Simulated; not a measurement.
# SiGeO4: a closer look at a trial structure, part 2 of 3

Aim: for this structure of SiGeO4, compute bands, density of states and charges, tighten the relaxation and test it by its phonons.

DFT PBE, scalar-relativistic, plane waves, PAW. The steps go on from the part before.

## (3) A stricter relaxation, on the response runs' mesh and smearing

The input, input.yaml:

```yaml
crystal:
  lattice:
    - [5.4661036551, 0.0, 0.0]
    - [-2.7330518276, 4.7337846251, 0.0]
    - [0.0, 0.0, 8.9224259883]
  atoms:
    - { symbol: Si, position: [0.3333333333, 0.6666666667, 0.9375276256] }
    - { symbol: Si, position: [0.6666666667, 0.3333333333, 0.4375276256] }
    - { symbol: Ge, position: [0.6666666667, 0.3333333333, 0.0624101372] }
    - { symbol: Ge, position: [0.3333333333, 0.6666666667, 0.5624101372] }
    - { symbol: O, position: [0.0114261643, 0.5057130822, 0.9978938906] }
    - { symbol: O, position: [0.4942869178, 0.5057130822, 0.9978938906] }
    - { symbol: O, position: [0.4942869178, 0.9885738357, 0.9978938906] }
    - { symbol: O, position: [0.3333333333, 0.6666666667, 0.7563805553] }
    - { symbol: O, position: [0.6666666667, 0.3333333333, 0.2563805553] }
    - { symbol: O, position: [0.5057130822, 0.0114261643, 0.4978938906] }
    - { symbol: O, position: [0.5057130822, 0.4942869178, 0.4978938906] }
    - { symbol: O, position: [0.9885738357, 0.4942869178, 0.4978938906] }
basis:
  ecutwfc: 420
kpoints:
  mp_grid: { grid: [6, 6, 4] }
hamiltonian:
  xc: pbe
scf:
  occupations: { method: fixed }
output:
  forces: true
  stress: true
  eigenvalues: true
relax:
  adjacent_minimum: "off"
  f_tol: 0.001
  max_steps: 60
  cell: { stress_tol: 0.01 }
```

The run is started by

```
dft run input.yaml --threads 1 --pin off --max-ram 2560MiB --backend cpu --events-out ev --progress --plain --runs-dir out
```

The program printed:

```text
Warning: RAYON_NUM_THREADS=1 ignored (pool sized by the plan → 1); use --threads N
Engine: dft, aarch64-unknown-linux-gnu
Pseudopotentials: kind: paw
Pseudopotential: Si, paw, valence charge 4, recommended cutoff 420 eV (normal), Si.paw
Pseudopotential: Ge, paw, valence charge 14, recommended cutoff 420 eV (normal), Ge.paw
Pseudopotential: O, paw, valence charge 6, recommended cutoff 420 eV (normal), O.paw
Functional definition: PBE
  parameter kappa = 0.804
  parameter beta = 0.06672455060314922
  exchange = pbe_x(kappa = kappa, mu = beta*pi^2/3)
  correlation = pbe_c(beta = beta)
Crystal: 12 atoms, lattice volume = 230.871 Å³
Basis set: ecut = 420 eV, 4523 PW (Γ), exchange–correlation on 80×80×120 points (8 copies of the dense FFT grid, shifted against one another)
Bands: 54, of which v1, the nominal top of the filled ones, is band 42 counted from 1 (41 counted from 0)
Symmetry: 12 space group operations
Space group: P63mc (ITA 186), of the structure as read, at distance tolerance 6.1e-5 Å
k-points: 21 of 144 (time reversal used)
Non-local potential: Si, projectors of the file, l = 0: 2, l = 1: 2, l = 2: 2
Non-local potential: Ge, projectors of the file, l = 0: 2, l = 1: 2, l = 2: 3, l = 3: 1
Non-local potential: O, projectors of the file, l = 0: 2, l = 1: 2, l = 2: 1
PAW form: soft (Blöchl's): semilocal exchange-correlation on the pseudo side does not see the compensation charge
PAW one-centre angular grid: Si, 110 points (default); XC on 64 Gauss nodes
PAW one-centre angular grid: Ge, 590 points (default); XC on 64 Gauss nodes
PAW one-centre angular grid: O, 110 points (default); XC on 64 Gauss nodes
Initial density: superposition of atomic densities (neutral atoms: chi_scale 0, normalization atom), corrected by the library's trained network
Initial wavefunctions: pseudopotential atomic-orbital guess
Functional: x = pbe(κ = 0.804, μ = 0.2195149727645171), c = pbe(β = 0.06672455060314922)
SCF iter   1: F=—  HF=-14406.640359 eV  |F-HF|=—  |Δ(HF+E_count)|=         —  Δρ=2.10e-3  dr2=1.04e-2  ethr=1.77e-3  ⟨swp⟩=4.0  Hψ=4374  notcnv=0  defer=209
preconditioner: auto → Resta (q_TF=auto, 2.305 Å⁻¹)  ε∞=2.4  [insulator: Δε(μ)=4.028 eV  Ē_g=19.205 eV  n_scr=42 (ndim 8)  ℏωp=22.4 eV  f_vac=0.381  ε∞_Penn≈2.4  vacuum switching on, ρ_ref=2.7e-2 e/Å³]
SCF iter   2: F=—  HF=-14406.638763 eV  |F-HF|=—  |Δ(HF+E_count)|=   1.60e-3  Δρ=7.26e-4  dr2=8.23e-4  ethr=1.24e-5  ⟨swp⟩=3.0  Hψ=1898  notcnv=0  defer=210
SCF iter   3: F=—  HF=-14406.638832 eV  |F-HF|=—  |Δ(HF+E_count)|=   6.99e-5  Δρ=3.01e-4  dr2=1.09e-4  ethr=9.80e-7  ⟨swp⟩=2.0  Hψ=1541  notcnv=0  defer=210
SCF iter   4: F=—  HF=-14406.638874 eV  |F-HF|=—  |Δ(HF+E_count)|=   4.19e-5  Δρ=8.55e-5  dr2=6.04e-6  ethr=1.30e-7  ⟨swp⟩=2.2  Hψ=1703  notcnv=0  defer=210
SCF iter   5: F=—  HF=-14406.638456 eV  |F-HF|=—  |Δ(HF+E_count)|=   4.18e-4  Δρ=1.46e-5  dr2=3.05e-7  ethr=7.19e-9  ⟨swp⟩=2.0  Hψ=1855  notcnv=0  defer=210
SCF iter   6: F=-14406.638457 eV  HF=-14406.638457 eV  |F-HF|=5.91e-8  |Δ(HF+E_count)|=   2.64e-7  Δρ=6.19e-6  dr2=4.82e-8  ethr=1.19e-10  ⟨swp⟩=15.0  Hψ=6800  notcnv=0
SCF 1 converged in 6 iterations: F = -14406.638457 eV  dr2 = 4.82e-8
relax step   1: F+E_penalty+E_count = -14406.63845681 eV  Δ(F+E_penalty+E_count) = +0.000e0 eV  max|allowed force component| = 3.463e-3 eV/Å  Δτ_max = 0.0000 Å  P = +0.011 GPa  Ω = 230.871 Å³  (6 SCF iters, dr2 threshold 1.00e-7 eV, accepted)
Crystal: 12 atoms, lattice volume = 230.881 Å³
Initial density: handed on by an earlier stage of this run
Initial wavefunctions: those handed on with the density
iter 1 solved again at ethr=2.57e-10 eV; its pass at ethr=3.10e-3 eV (dr2=2.16e-7 eV) is discarded
SCF iter   1: F=—  HF=-14406.638962 eV  |F-HF|=—  |Δ(HF+E_count)|=         —  Δρ=1.15e-5  dr2=1.94e-7  ethr=2.57e-10  ⟨swp⟩=2.0  Hψ=4116  notcnv=0  defer=7
preconditioner: auto → Resta (q_TF=auto, 2.305 Å⁻¹)  ε∞=2.4  [insulator: Δε(μ)=4.036 eV  Ē_g=19.218 eV  n_scr=42 (ndim 8)  ℏωp=22.4 eV  f_vac=0.383  ε∞_Penn≈2.4]
SCF iter   2: F=—  HF=-14406.638430 eV  |F-HF|=—  |Δ(HF+E_count)|=   5.32e-4  Δρ=6.48e-6  dr2=4.74e-8  ethr=2.31e-10  ⟨swp⟩=3.0  Hψ=2185  notcnv=0  defer=10
SCF iter   3: F=—  HF=-14406.638430 eV  |F-HF|=—  |Δ(HF+E_count)|=   1.53e-8  Δρ=2.97e-6  dr2=1.04e-8  ethr=5.64e-11  ⟨swp⟩=2.0  Hψ=1518  notcnv=0  defer=10
SCF iter   4: F=—  HF=-14406.638430 eV  |F-HF|=—  |Δ(HF+E_count)|=   6.75e-9  Δρ=1.34e-6  dr2=3.29e-9  ethr=1.23e-11  ⟨swp⟩=2.0  Hψ=1640  notcnv=0  defer=10
SCF iter   5: F=-14406.638430 eV  HF=-14406.638430 eV  |F-HF|=9.09e-12  |Δ(HF+E_count)|=  2.67e-10  Δρ=3.03e-7  dr2=1.67e-10  ethr=1.00e-12  ⟨swp⟩=5.0  Hψ=5508  notcnv=0
SCF 2 converged in 5 iterations: F = -14406.638430 eV  dr2 = 1.67e-10
relax step   2: F+E_penalty+E_count = -14406.63843025 eV  Δ(F+E_penalty+E_count) = +2.657e-5 eV  max|allowed force component| = 3.196e-3 eV/Å  Δτ_max = 0.0000 Å  P = +0.005 GPa  Ω = 230.881 Å³  energy of the carried Pulay correction = -2.759e-5 eV  (5 SCF iters, dr2 threshold 7.50e-10 eV, accepted)
Crystal: 12 atoms, lattice volume = 230.898 Å³
iter 1 solved again at ethr=1.08e-9 eV; its pass at ethr=3.10e-3 eV (dr2=9.11e-7 eV) is discarded
SCF iter   1: F=—  HF=-14406.638919 eV  |F-HF|=—  |Δ(HF+E_count)|=         —  Δρ=2.59e-5  dr2=8.02e-7  ethr=1.08e-9  ⟨swp⟩=2.0  Hψ=3663  notcnv=0  defer=14
preconditioner: auto → Resta (q_TF=auto, 2.305 Å⁻¹)  ε∞=2.4  [insulator: Δε(μ)=4.035 eV  Ē_g=19.217 eV  n_scr=42 (ndim 8)  ℏωp=22.4 eV  f_vac=0.383  ε∞_Penn≈2.4]
SCF iter   2: F=—  HF=-14406.638388 eV  |F-HF|=—  |Δ(HF+E_count)|=   5.31e-4  Δρ=1.15e-5  dr2=1.44e-7  ethr=9.55e-10  ⟨swp⟩=2.9  Hψ=1954  notcnv=0  defer=17
SCF iter   3: F=—  HF=-14406.638388 eV  |F-HF|=—  |Δ(HF+E_count)|=   3.20e-8  Δρ=4.34e-6  dr2=2.98e-8  ethr=1.71e-10  ⟨swp⟩=2.0  Hψ=1863  notcnv=0  defer=17
SCF iter   4: F=—  HF=-14406.638388 eV  |F-HF|=—  |Δ(HF+E_count)|=   5.27e-9  Δρ=9.66e-7  dr2=2.77e-9  ethr=3.55e-11  ⟨swp⟩=2.5  Hψ=1725  notcnv=0  defer=19
SCF iter   5: F=-14406.638388 eV  HF=-14406.638388 eV  |F-HF|=3.13e-10  |Δ(HF+E_count)|=  3.67e-10  Δρ=4.16e-7  dr2=4.76e-10  ethr=1.00e-12  ⟨swp⟩=8.3  Hψ=5395  notcnv=0
SCF 3 converged in 5 iterations: F = -14406.638388 eV  dr2 = 4.76e-10
relax step   3: F+E_penalty+E_count = -14406.63838816 eV  Δ(F+E_penalty+E_count) = +4.208e-5 eV  max|allowed force component| = 1.608e-3 eV/Å  Δτ_max = 0.0001 Å  P = -0.004 GPa  Ω = 230.898 Å³  energy of the carried Pulay correction = -7.103e-5 eV  (5 SCF iters, dr2 threshold 6.38e-10 eV, accepted)
Crystal: 12 atoms, lattice volume = 230.891 Å³
iter 1 solved again at ethr=8.14e-10 eV; its pass at ethr=3.10e-3 eV (dr2=6.84e-7 eV) is discarded
SCF iter   1: F=—  HF=-14406.638938 eV  |F-HF|=—  |Δ(HF+E_count)|=         —  Δρ=2.52e-5  dr2=6.10e-7  ethr=8.14e-10  ⟨swp⟩=2.3  Hψ=3739  notcnv=0  defer=14
SCF iter   2: F=—  HF=-14406.638408 eV  |F-HF|=—  |Δ(HF+E_count)|=   5.30e-4  Δρ=1.17e-5  dr2=1.36e-7  ethr=7.26e-10  ⟨swp⟩=3.0  Hψ=2009  notcnv=0  defer=17
SCF iter   3: F=—  HF=-14406.638408 eV  |F-HF|=—  |Δ(HF+E_count)|=   2.62e-8  Δρ=4.41e-6  dr2=2.48e-8  ethr=1.61e-10  ⟨swp⟩=2.0  Hψ=1861  notcnv=0  defer=17
SCF iter   4: F=—  HF=-14406.638408 eV  |F-HF|=—  |Δ(HF+E_count)|=   1.48e-9  Δρ=8.32e-7  dr2=1.84e-9  ethr=2.95e-11  ⟨swp⟩=2.0  Hψ=1873  notcnv=0  defer=19
SCF iter   5: F=—  HF=-14406.638408 eV  |F-HF|=—  |Δ(HF+E_count)|=  2.40e-10  Δρ=4.25e-7  dr2=4.02e-10  ethr=2.19e-12  ⟨swp⟩=2.0  Hψ=1503  notcnv=0  defer=19
SCF iter   6: F=-14406.638408 eV  HF=-14406.638408 eV  |F-HF|=3.09e-11  |Δ(HF+E_count)|=  1.64e-11  Δρ=1.68e-7  dr2=5.75e-11  ethr=1.00e-12  ⟨swp⟩=8.5  Hψ=5527  notcnv=0
SCF 4 converged in 6 iterations: F = -14406.638408 eV  dr2 = 5.75e-11
relax step   4: F+E_penalty+E_count = -14406.63840754 eV  Δ(F+E_penalty+E_count) = -1.938e-5 eV  max|allowed force component| = 3.088e-4 eV/Å  Δτ_max = 0.0001 Å  P = -0.000 GPa  Ω = 230.891 Å³  energy of the carried Pulay correction = -5.224e-5 eV  (6 SCF iters, dr2 threshold 1.62e-10 eV, accepted)
Initial wavefunctions: pseudopotential atomic-orbital guess (no wavefunctions were taken with the density)
iter 1 solved again at ethr=4.48e-8 eV; its pass at ethr=3.10e-3 eV (dr2=3.77e-5 eV) is discarded
SCF iter   1: F=—  HF=-14406.638893 eV  |F-HF|=—  |Δ(HF+E_count)|=         —  Δρ=5.83e-6  dr2=2.84e-8  ethr=4.48e-8  ⟨swp⟩=3.4  Hψ=7409  notcnv=0  defer=210
preconditioner: auto → Resta (q_TF=auto, 2.305 Å⁻¹)  ε∞=2.4  [insulator: Δε(μ)=4.036 eV  Ē_g=19.227 eV  n_scr=42 (ndim 8)  ℏωp=22.4 eV  f_vac=0.383  ε∞_Penn≈2.4]
SCF iter   2: F=—  HF=-14406.638463 eV  |F-HF|=—  |Δ(HF+E_count)|=   4.31e-4  Δρ=3.82e-6  dr2=1.87e-8  ethr=3.38e-11  ⟨swp⟩=4.0  Hψ=2725  notcnv=0  defer=209
SCF iter   3: F=—  HF=-14406.638463 eV  |F-HF|=—  |Δ(HF+E_count)|=   2.78e-9  Δρ=2.09e-6  dr2=4.12e-9  ethr=2.23e-11  ⟨swp⟩=2.0  Hψ=1419  notcnv=0  defer=209
SCF iter   4: F=—  HF=-14406.638463 eV  |F-HF|=—  |Δ(HF+E_count)|=  3.27e-11  Δρ=1.42e-6  dr2=1.72e-9  ethr=4.90e-12  ⟨swp⟩=1.1  Hψ=1001  notcnv=0  defer=209
SCF iter   5: F=—  HF=-14406.638463 eV  |F-HF|=—  |Δ(HF+E_count)|=  2.66e-10  Δρ=1.82e-7  dr2=2.10e-11  ethr=2.04e-12  ⟨swp⟩=2.1  Hψ=1607  notcnv=0  defer=209
SCF iter   6: F=—  HF=-14406.638463 eV  |F-HF|=—  |Δ(HF+E_count)|=  3.64e-12  Δρ=7.49e-8  dr2=5.15e-12  ethr=1.00e-12  ⟨swp⟩=15.9  Hψ=7462  notcnv=0
SCF iter   7: F=—  HF=-14406.638463 eV  |F-HF|=—  |Δ(HF+E_count)|=  9.09e-12  Δρ=7.93e-8  dr2=5.30e-12  ethr=1.00e-12  ⟨swp⟩=5.0  Hψ=4357  notcnv=0
SCF iter   8: F=-14406.638463 eV  HF=-14406.638463 eV  |F-HF|=1.82e-12  |Δ(HF+E_count)|=  3.64e-12  Δρ=1.61e-8  dr2=2.30e-13  ethr=1.00e-12  ⟨swp⟩=4.0  Hψ=4467  notcnv=0
SCF 5 converged in 8 iterations: F = -14406.638463 eV  dr2 = 2.30e-13
relax step   5: F+E_penalty+E_count = -14406.63846261 eV  Δ(F+E_penalty+E_count) = -5.507e-5 eV  max|allowed force component| = 3.078e-4 eV/Å  Δτ_max = 0.0000 Å  P = +0.000 GPa  Ω = 230.891 Å³  stress off target by 9.11e-4 GPa  SCF on the basis re-selected at this cell (its energy is not comparable with the rows above)  (8 SCF iters)
basis re-selected at this cell: Δ(F+E_penalty+E_count) = -5.507e-5 eV, ΔP = +0.000 GPa vs the last step (what re-selecting the basis moved, of the pressure what is left beyond the Pulay correction that the steps carried, after the strain that the cell walked since its last selection, with what the two solves' SCF thresholds leave and, on support functions, any second-order correction that the steps lacked; it is no measure of the basis error at this ecutwfc). This SCF's stress stands 9.11e-4 GPa from its target on what of the cell is left free (relax.cell.stress_tol is 1.00e-2 GPa) and its largest allowed force component is 3.08e-4 eV/Å (relax.f_tol is 1.00e-3 eV/Å): within both
SCF converged after 8 iterations
Free energy (F): -14406.638463 eV
Harris-Foulkes:  -14406.638463 eV  (|F-HF|=1.82e-12)
Internal energy: -14406.638463 eV  (E = F + TS)
E sigma→0 (E₀):  -14406.638463 eV
Fermi energy:    -0.032931 eV
--- Per-component energies (eV) ---
  E_band       = -899.084059
  E_kinetic    = 1727.063106
  E_local      = -12312.914861  (includes V_loc(G=0)·N_el)
  E_nonlocal   = 1287.407048
  E_hartree    = 5160.782023
  E_xc         = -847.114358
  E_vxc        = -970.643966  (∫ρ·V_xc dr)
  E_paw        = -6353.784938  (= ΣΔE_a)
  E_vpaw       = -951.580562  (= ΣTr[D̂ρ^β])
  E_aug_tail   = 0.021120  (compensation charges beyond the density's cutoff)
  E_ewald      = -3068.097603
  E_smearing   = -0.000000  (= −TS)
  E_closure    = -0.000000  (closes the sum)
  Σ components = -14406.638463   (vs F -14406.638463, Δ=0.00e0)
--- Forces (eV/Å), atoms counted from 1 ---
  atom   1  Si     0.00000000     0.00000000     0.00019867
  atom   2  Si    -0.00000000    -0.00000000     0.00019867
  atom   3  Ge    -0.00000000     0.00000000    -0.00030137
  atom   4  Ge     0.00000000    -0.00000000    -0.00030137
  atom   5  O     -0.00026621    -0.00015370     0.00012710
  atom   6  O      0.00026621    -0.00015370     0.00012710
  atom   7  O     -0.00000000     0.00030739     0.00012710
  atom   8  O      0.00000000     0.00000000    -0.00023998
  atom   9  O     -0.00000000    -0.00000000    -0.00023998
  atom  10  O      0.00000000    -0.00030739     0.00012710
  atom  11  O     -0.00026621     0.00015370     0.00012710
  atom  12  O      0.00026621     0.00015370     0.00012710
  max |Σ_I F_I| component: 7.72e-5 eV/Å
--- Stress (GPa, compression-positive) ---
        0.000125      -0.000000      -0.000000
       -0.000000       0.000125      -0.000000
       -0.000000      -0.000000       0.000911
  P = ⅓ Tr σ = 0.0004 GPa (0.004 kbar)
--- Band table (eV; the first three rows and the last of 21) ---
  k-point 0: bands = ["-23.6821", "-23.6765", "-23.6759", "-23.6759", "-23.6756", "-23.6756", "-23.3954", "-23.3954", "-23.3953", "-23.3953", "-19.0203", "-18.5915", "-17.5713", "-16.8751", "-16.8751", "-16.8640", "-16.8629", "-16.8629", "-10.2070", "-9.0282", "-6.3038", "-5.5141", "-5.5141", "-5.5067", "-5.2668", "-5.2668", "-2.6221", "-2.0396", "-2.0396", "-1.8250", "-1.8250", "-1.6940", "-1.6940", "-1.5560", "-1.5560", "-1.5301", "-0.6728", "-0.6728", "-0.0503", "-0.0503", "-0.0382", "-0.0329", "4.0026", "5.5210", "6.8750", "7.7174", "8.0357", "8.4008", "8.4008", "8.8439", "9.4817", "9.4817", "9.8731", "10.9417"]
  k-point 1: bands = ["-23.6813", "-23.6774", "-23.6759", "-23.6759", "-23.6756", "-23.6756", "-23.3954", "-23.3954", "-23.3953", "-23.3953", "-18.9743", "-18.6816", "-17.4435", "-16.9542", "-16.8733", "-16.8733", "-16.8647", "-16.8647", "-10.0601", "-9.2407", "-6.1390", "-5.5900", "-5.4802", "-5.4802", "-5.3055", "-5.3055", "-2.4881", "-2.0210", "-2.0210", "-1.8865", "-1.8865", "-1.7210", "-1.6424", "-1.6424", "-1.5629", "-1.5629", "-0.5838", "-0.5838", "-0.1437", "-0.1437", "-0.0375", "-0.0337", "4.2338", "5.2941", "6.9899", "7.5458", "8.1721", "8.5527", "8.5527", "9.0608", "9.3176", "9.3176", "9.5618", "10.6510"]
  k-point 2: bands = ["-23.6793", "-23.6793", "-23.6757", "-23.6757", "-23.6757", "-23.6757", "-23.3953", "-23.3953", "-23.3953", "-23.3953", "-18.8470", "-18.8470", "-17.1830", "-17.1830", "-16.8690", "-16.8690", "-16.8690", "-16.8690", "-9.6800", "-9.6800", "-5.8273", "-5.8273", "-5.3952", "-5.3952", "-5.3952", "-5.3952", "-2.1318", "-2.1318", "-1.9672", "-1.9672", "-1.9672", "-1.9672", "-1.5886", "-1.5886", "-1.5886", "-1.5886", "-0.3658", "-0.3658", "-0.3658", "-0.3658", "-0.0354", "-0.0354", "4.7663", "4.7663", "7.2564", "7.2564", "8.6035", "8.6035", "8.9281", "8.9281", "8.9281", "8.9281", "10.0149", "10.0149"]
  k-point 20: bands = ["-23.6835", "-23.6835", "-23.6757", "-23.6757", "-23.6750", "-23.6750", "-23.3953", "-23.3953", "-23.3953", "-23.3953", "-18.3645", "-18.3645", "-17.8517", "-17.8517", "-16.8854", "-16.8854", "-16.8788", "-16.8788", "-8.4903", "-8.4903", "-6.9410", "-6.9410", "-5.1298", "-5.1298", "-5.0493", "-5.0493", "-2.5102", "-2.5102", "-2.3420", "-2.3420", "-1.9272", "-1.9272", "-1.6672", "-1.6672", "-1.4547", "-1.4547", "-0.9340", "-0.9340", "-0.5115", "-0.5115", "-0.4342", "-0.4342", "6.1979", "6.1979", "8.1192", "8.1192", "8.2271", "8.2271", "9.7205", "9.7205", "9.8982", "9.8982", "10.2803", "10.2803"]
--- Relaxed structure (4 steps of the walk, 4 accepted, 1 SCFs on fresh bases) ---
  F+E_penalty+E_count = -14406.63846261 eV   max|allowed force component| = 3.078e-4 eV/Å   (the final SCF, on the basis selected at the relaxed cell)
  cell:  # Å, volume = 230.8908 Å³
    - [5.4663119351132226, 2.8868587178975465e-11, -4.8264410732020354e-21]
    - [-2.733155967581612, 4.73396500080369, 2.413220536622051e-21]
    - [-7.878292469272644e-21, -1.4487107705236124e-33, 8.922511776994876]
  atoms:
    - { symbol: Si, position: [0.33333333333333326, 0.6666666666666666, 0.9375033641829589] }
    - { symbol: Si, position: [0.6666666666666665, 0.33333333333333326, 0.437503364182959] }
    - { symbol: Ge, position: [0.6666666666666665, 0.33333333333333326, 0.06238125643259436] }
    - { symbol: Ge, position: [0.33333333333333326, 0.6666666666666666, 0.5623812564325943] }
    - { symbol: O, position: [0.011453078883745998, 0.505726539441873, 0.9979168823515229] }
    - { symbol: O, position: [0.4942734605581269, 0.505726539441873, 0.9979168823515229] }
    - { symbol: O, position: [0.4942734605581269, 0.9885469211162539, 0.9979168823515229] }
    - { symbol: O, position: [0.33333333333333326, 0.6666666666666666, 0.7563647222298776] }
    - { symbol: O, position: [0.6666666666666665, 0.33333333333333326, 0.2563647222298776] }
    - { symbol: O, position: [0.505726539441873, 0.011453078883745945, 0.49791688235152287] }
    - { symbol: O, position: [0.505726539441873, 0.49427346055812693, 0.49791688235152287] }
    - { symbol: O, position: [0.9885469211162539, 0.4942734605581269, 0.49791688235152287] }
```

Run time: 2 min. Hardware: 1 thread of Arm Neoverse V1, shared host; peak memory 0.53 GiB.

The steps of the relaxation:

```csv
step,E - E(step 1) (eV/cell),largest force component (eV/Å),pressure (GPa),volume (Å³)
1,0.0000,0.0035,0.01,230.87
2,0.0000,0.0032,0.01,230.88
3,0.0001,0.0016,0.00,230.90
4,0.0000,0.0003,0.00,230.89
5,0.0000,0.0003,0.00,230.89
```

Step 1 is the start. Step 5 repeats the geometry before it on a plane-wave basis chosen anew for that cell, so its energy need not be comparable with the rows above.

|  | before | after | change |
| --- | --- | --- | --- |
| a (Å) | 5.466 | 5.466 | 0.0 % |
| b (Å) | 5.466 | 5.466 | 0.0 % |
| c (Å) | 8.922 | 8.923 | 0.0 % |
| volume (Å³/atom) | 19.24 | 19.24 | 0.0 % |
| shortest distance (Å) | 1.616 | 1.616 | 0.0 % |
| space group (0.01 Å) | P6_3mc | P6_3mc | same |

Forces and stress were held to the start's 12 operations: a distortion of lower symmetry was not tested.

[end of part 2 of 3]
